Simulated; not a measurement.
# Ta3H8: a closer look at a trial structure, part 3 of 3

This session takes a relaxed cell of Ta3H8 and sets out to see whether it has a gap, which orbitals make up the states near it and how charge is shared, tighten the relaxation and compute its phonons.

DFT PBE, scalar-relativistic, plane waves, PAW.

**5. Force constants and dispersion**

File input.yaml:

```yaml
crystal:
  lattice:
    - [4.399161449, 0.0, 0.0]
    - [0.0, 4.399161449, 0.0]
    - [0.0, 0.0, 4.399161449]
  atoms:
    - { symbol: Ta, position: [0.5, 0.0, 0.0] }
    - { symbol: Ta, position: [0.0, 0.5, 0.0] }
    - { symbol: Ta, position: [0.0, 0.0, 0.5] }
    - { symbol: H, position: [0.732714914, 0.732714914, 0.732714914] }
    - { symbol: H, position: [0.267285086, 0.267285086, 0.732714914] }
    - { symbol: H, position: [0.267285086, 0.732714914, 0.267285086] }
    - { symbol: H, position: [0.732714914, 0.267285086, 0.267285086] }
    - { symbol: H, position: [0.732714914, 0.732714914, 0.267285086] }
    - { symbol: H, position: [0.267285086, 0.267285086, 0.267285086] }
    - { symbol: H, position: [0.732714914, 0.267285086, 0.732714914] }
    - { symbol: H, position: [0.267285086, 0.732714914, 0.732714914] }
basis:
  ecutwfc: 420
kpoints:
  mp_grid: { grid: [8, 8, 8] }
hamiltonian:
  xc: pbe
scf:
  occupations: { method: fermi_dirac, width: 0.15 }
output:
  eigenvalues: true
phonons:
  method: dfpt
  qmesh: [2, 2, 2]
  temperatures: { t_max: 1000, t_step: 100 }
  qpath:
    path:
      - [[0.0, 0.0, 0.0], [0.0, 0.5, 0.0], [0.5, 0.5, 0.0], [0.0, 0.0, 0.0], [0.5, 0.5, 0.5], [0.0, 0.5, 0.0]]
      - [[0.5, 0.5, 0.5], [0.5, 0.5, 0.0]]
    npoints: 8
```

Command:

```sh
dft run input.yaml --threads 1 --pin off --max-ram 2048MiB --backend cpu --events-out ev --progress --plain --runs-dir out
```

The log of the run:

```text
Warning: RAYON_NUM_THREADS=1 ignored (pool sized by the plan → 1); use --threads N
band count auto-derived: 36 (N_el = 47.0; filled up to band 24; 35 by the electrons, moments and atoms)
Engine: dft, aarch64-unknown-linux-gnu
Pseudopotentials: kind: paw
Pseudopotential: Ta, paw, valence charge 13, recommended cutoff 420 eV (normal), Ta.paw
Pseudopotential: H, paw, valence charge 1, recommended cutoff 420 eV (normal), H.paw
Functional definition: PBE
  parameter kappa = 0.804
  parameter beta = 0.06672455060314922
  exchange = pbe_x(kappa = kappa, mu = beta*pi^2/3)
  correlation = pbe_c(beta = beta)
Crystal: 11 atoms, lattice volume = 85.135 Å³
Basis set: ecut = 420 eV, 1743 PW (Γ), exchange–correlation on 60×60×60 points (8 copies of the dense FFT grid, shifted against one another)
Bands: 36, of which v1, the nominal top of the filled ones, is band 24 counted from 1 (23 counted from 0)
Symmetry: 48 space group operations
k-points: 35 of 512
Non-local potential: Ta, projectors of the file, l = 0: 3, l = 1: 2, l = 2: 2, l = 3: 1
Non-local potential: H, projectors of the file, l = 0: 2, l = 1: 1
PAW form: soft (Blöchl's): semilocal exchange-correlation on the pseudo side does not see the compensation charge
PAW one-centre angular grid: Ta, 590 points (default); XC on 64 Gauss nodes
PAW one-centre angular grid: H, 110 points (default); XC on 64 Gauss nodes
Initial density: superposition of atomic densities (neutral atoms: chi_scale 0, normalization atom), corrected by the library's trained network
Initial wavefunctions: pseudopotential atomic-orbital guess
Functional: x = pbe(κ = 0.804, μ = 0.2195149727645171), c = pbe(β = 0.06672455060314922)
SCF iter   1: F=—  HF=-29924.992856 eV  |F-HF|=—  |Δ(HF+E_count)|=         —  Δρ=7.35e-3  dr2=3.10e-2  ethr=1.77e-3  ⟨swp⟩=5.5  Hψ=5484  notcnv=0  defer=3
preconditioner: auto → Kerker (q_TF=auto, 2.471 Å⁻¹)  [metal: Δε(μ)=0.031 eV  Ē_g=8.788 eV  σ=0.150 eV  W_gap=0.05  n_scr=18 (ndim 8)  ℏωp=19.3 eV  f_vac=0.005  D(μ)=2.84/eV (n_scr^D=18)]
SCF iter   2: F=—  HF=-29924.991699 eV  |F-HF|=—  |Δ(HF+E_count)|=   1.16e-3  Δρ=4.39e-3  dr2=1.25e-2  ethr=6.59e-5  ⟨swp⟩=1.0  Hψ=1540  notcnv=0  defer=3
SCF iter   3: F=—  HF=-29924.990236 eV  |F-HF|=—  |Δ(HF+E_count)|=   1.46e-3  Δρ=4.78e-4  dr2=2.04e-4  ethr=2.66e-5  ⟨swp⟩=2.3  Hψ=1579  notcnv=0  defer=3
SCF iter   4: F=—  HF=-29924.990262 eV  |F-HF|=—  |Δ(HF+E_count)|=   2.61e-5  Δρ=1.19e-4  dr2=1.35e-5  ethr=4.34e-7  ⟨swp⟩=2.2  Hψ=1724  notcnv=0  defer=3
SCF iter   5: F=—  HF=-29924.990269 eV  |F-HF|=—  |Δ(HF+E_count)|=   6.56e-6  Δρ=3.17e-5  dr2=9.25e-7  ethr=2.88e-8  ⟨swp⟩=2.1  Hψ=1629  notcnv=0  defer=3
SCF iter   6: F=—  HF=-29924.990271 eV  |F-HF|=—  |Δ(HF+E_count)|=   2.26e-6  Δρ=6.43e-6  dr2=7.76e-8  ethr=1.97e-9  ⟨swp⟩=2.0  Hψ=1632  notcnv=0  defer=3
SCF iter   7: F=—  HF=-29924.990271 eV  |F-HF|=—  |Δ(HF+E_count)|=   6.41e-8  Δρ=2.33e-6  dr2=9.99e-9  ethr=1.65e-10  ⟨swp⟩=2.0  Hψ=1634  notcnv=0  defer=3
SCF iter   8: F=—  HF=-29924.990271 eV  |F-HF|=—  |Δ(HF+E_count)|=   6.13e-9  Δρ=4.26e-7  dr2=1.01e-10  ethr=2.13e-11  ⟨swp⟩=2.0  Hψ=1641  notcnv=0  defer=3
SCF iter   9: F=-29924.990271 eV  HF=-29924.990271 eV  |F-HF|=7.28e-12  |Δ(HF+E_count)|=  9.82e-11  Δρ=5.34e-8  dr2=1.57e-12  ethr=1.00e-12  ⟨swp⟩=10.3  Hψ=5461  notcnv=0
SCF 1 converged in 9 iterations: F = -29924.990271 eV  dr2 = 1.57e-12
phonons: the bands overlap, so this run is a metal and interpolates without the dipole-dipole term. If the crystal is really an insulator or semiconductor, its LO-TO splitting is missing
NSCF: frozen V_eff on 35 k-points
WARN: eigensolver did not converge (k=24): 1 band(s) unlocked after 2 eigensolves, warm-restarted (20 sweeps on the last) at ethr=1.21e-12 eV (storage-precision floor; scheduled 1.00e-12 eV) (lowest unlocked band 35, counted from 0; max residual 6.56e-6 eV among the unlocked bands, 6.56e-6 eV over every band; other slots of this pass that fall short are told together in one closing line; warning suppressed until the next SCF loop or pass starts)
NSCF: frozen V_eff on 260 k-points
DFPT response loops at q = (0, 0, 0) (fractional): preconditioner auto → Kerker (q_TF=auto, 2.471 Å⁻¹) (partly filled bands, converged f_vac=0.006); β = 1.00, the filter's whole step (`scf.mixing.beta` (0.50) is not read by the response loops under this deck's `scf.mixing.preconditioner`; to damp them name `kerker` or `kerker_dos`, under which they read `scf.mixing.beta`, and type it under 1.00, their step now; both keys bind the ground state too); Broyden in place of MSR1
NSCF: frozen V_eff on 520 k-points
DFPT response loops at q = (0, 0, -0.5) (fractional): mixed as the last ones told, above
phonons.qmesh, q = [0.0000, 0.0000, -0.5000]: its response loops start from zero, take more passes and end by a threshold: the memory limit or budget leaves too little room for the subspace of the ground state's own states beside the solves, or none could be made (phonons.method)
NSCF: frozen V_eff on 520 k-points
DFPT response loops at q = (0, -0.5, -0.5) (fractional): mixed as the last ones told, above
phonons.qmesh, q = [0.0000, -0.5000, -0.5000]: its response loops start from zero, take more passes and end by a threshold: the memory limit or budget leaves too little room for the subspace of the ground state's own states beside the solves, or none could be made (phonons.method)
```

It took 18 min on 1 thread of Arm Neoverse V1, shared host.

Time ran out before the run ended; nothing from it is used below.

**6. Linear response at Γ**

Edit input.yaml of step 5 so:

```diff
@@ -29,8 +29 @@
   method: dfpt
-  qmesh: [2, 2, 2]
-  temperatures: { t_max: 1000, t_step: 100 }
-  qpath:
-    path:
-      - [[0.0, 0.0, 0.0], [0.0, 0.5, 0.0], [0.5, 0.5, 0.0], [0.0, 0.0, 0.0], [0.5, 0.5, 0.5], [0.0, 0.5, 0.0]]
-      - [[0.5, 0.5, 0.5], [0.5, 0.5, 0.0]]
-    npoints: 8
```

Command:

```sh
dft run input.yaml --threads 1 --pin off --max-ram 2048MiB --backend cpu --events-out ev --progress --plain --runs-dir out
```

The log of the run:

```text
Warning: RAYON_NUM_THREADS=1 ignored (pool sized by the plan → 1); use --threads N
band count auto-derived: 36 (N_el = 47.0; filled up to band 24; 35 by the electrons, moments and atoms)
[... 9 set-up lines as earlier in the session ...]
Crystal: 11 atoms, lattice volume = 85.135 Å³
Basis set: ecut = 420 eV, 1743 PW (Γ), exchange–correlation on 60×60×60 points (8 copies of the dense FFT grid, shifted against one another)
Bands: 36, of which v1, the nominal top of the filled ones, is band 24 counted from 1 (23 counted from 0)
[... 1 set-up line as earlier in the session ...]
k-points: 260 of 512 (irreducible under 1 space group operation, time reversal used)
[... 8 set-up lines as earlier in the session ...]
SCF iter   1: F=—  HF=-29924.992810 eV  |F-HF|=—  |Δ(HF+E_count)|=         —  Δρ=7.35e-3  dr2=3.10e-2  ethr=1.77e-3  ⟨swp⟩=5.4  Hψ=40904  notcnv=0  defer=21
preconditioner: auto → Kerker (q_TF=auto, 2.471 Å⁻¹)  [metal: Δε(μ)=0.031 eV  Ē_g=8.788 eV  σ=0.150 eV  W_gap=0.05  n_scr=18 (ndim 8)  ℏωp=19.3 eV  f_vac=0.005  D(μ)=2.84/eV (n_scr^D=18)]
SCF iter   2: F=—  HF=-29924.991698 eV  |F-HF|=—  |Δ(HF+E_count)|=   1.11e-3  Δρ=4.39e-3  dr2=1.25e-2  ethr=6.59e-5  ⟨swp⟩=1.0  Hψ=11442  notcnv=0  defer=21
SCF iter   3: F=—  HF=-29924.990238 eV  |F-HF|=—  |Δ(HF+E_count)|=   1.46e-3  Δρ=4.75e-4  dr2=2.04e-4  ethr=2.66e-5  ⟨swp⟩=2.3  Hψ=11728  notcnv=0  defer=21
SCF iter   4: F=—  HF=-29924.990264 eV  |F-HF|=—  |Δ(HF+E_count)|=   2.59e-5  Δρ=1.22e-4  dr2=1.40e-5  ethr=4.35e-7  ⟨swp⟩=2.1  Hψ=12417  notcnv=0  defer=21
SCF iter   5: F=—  HF=-29924.990271 eV  |F-HF|=—  |Δ(HF+E_count)|=   6.50e-6  Δρ=3.17e-5  dr2=9.07e-7  ethr=2.98e-8  ⟨swp⟩=2.1  Hψ=11924  notcnv=0  defer=21
SCF iter   6: F=—  HF=-29924.990271 eV  |F-HF|=—  |Δ(HF+E_count)|=   7.26e-7  Δρ=6.41e-6  dr2=7.67e-8  ethr=1.93e-9  ⟨swp⟩=2.0  Hψ=12228  notcnv=0  defer=21
SCF iter   7: F=—  HF=-29924.990271 eV  |F-HF|=—  |Δ(HF+E_count)|=   6.70e-8  Δρ=2.37e-6  dr2=1.11e-8  ethr=1.63e-10  ⟨swp⟩=2.0  Hψ=12223  notcnv=0  defer=21
SCF iter   8: F=—  HF=-29924.990271 eV  |F-HF|=—  |Δ(HF+E_count)|=   6.32e-9  Δρ=5.18e-7  dr2=1.69e-10  ethr=2.35e-11  ⟨swp⟩=2.0  Hψ=12127  notcnv=0  defer=21
SCF iter   9: F=-29924.990271 eV  HF=-29924.990271 eV  |F-HF|=0.00e0  |Δ(HF+E_count)|=  1.27e-10  Δρ=6.57e-8  dr2=2.02e-12  ethr=1.00e-12  ⟨swp⟩=10.1  Hψ=44045  notcnv=0
SCF 1 converged in 9 iterations: F = -29924.990271 eV  dr2 = 2.02e-12
DFPT response loops at Γ: preconditioner auto → Kerker (q_TF=auto, 2.471 Å⁻¹) (partly filled bands, converged f_vac=0.006); β = 1.00, the filter's whole step (`scf.mixing.beta` (0.50) is not read by the response loops under this deck's `scf.mixing.preconditioner`; to damp them name `kerker` or `kerker_dos`, under which they read `scf.mixing.beta`, and type it under 1.00, their step now; both keys bind the ground state too); Broyden in place of MSR1
the run's response loops start from zero, take more passes and end by a threshold: the memory limit or budget leaves too little room for the subspace of the ground state's own states beside the solves, or none could be made (phonons.method)
```

It took 5.9 min on 1 thread of Arm Neoverse V1, shared host.

It was stopped at the time limit.

**7. Outcome**

The summary covers parts 1 to 3.

| quantity | value |
| --- | --- |
| gap | none (metal) |
| states at the Fermi level | 2.57 per eV per cell |

**Reading.** There is no gap at this level. Of the projected weight within 0.25 eV of the Fermi level, the largest part is Ta 5d (96 %). Spin-orbit coupling is left out, which matters for the bands of Ta.
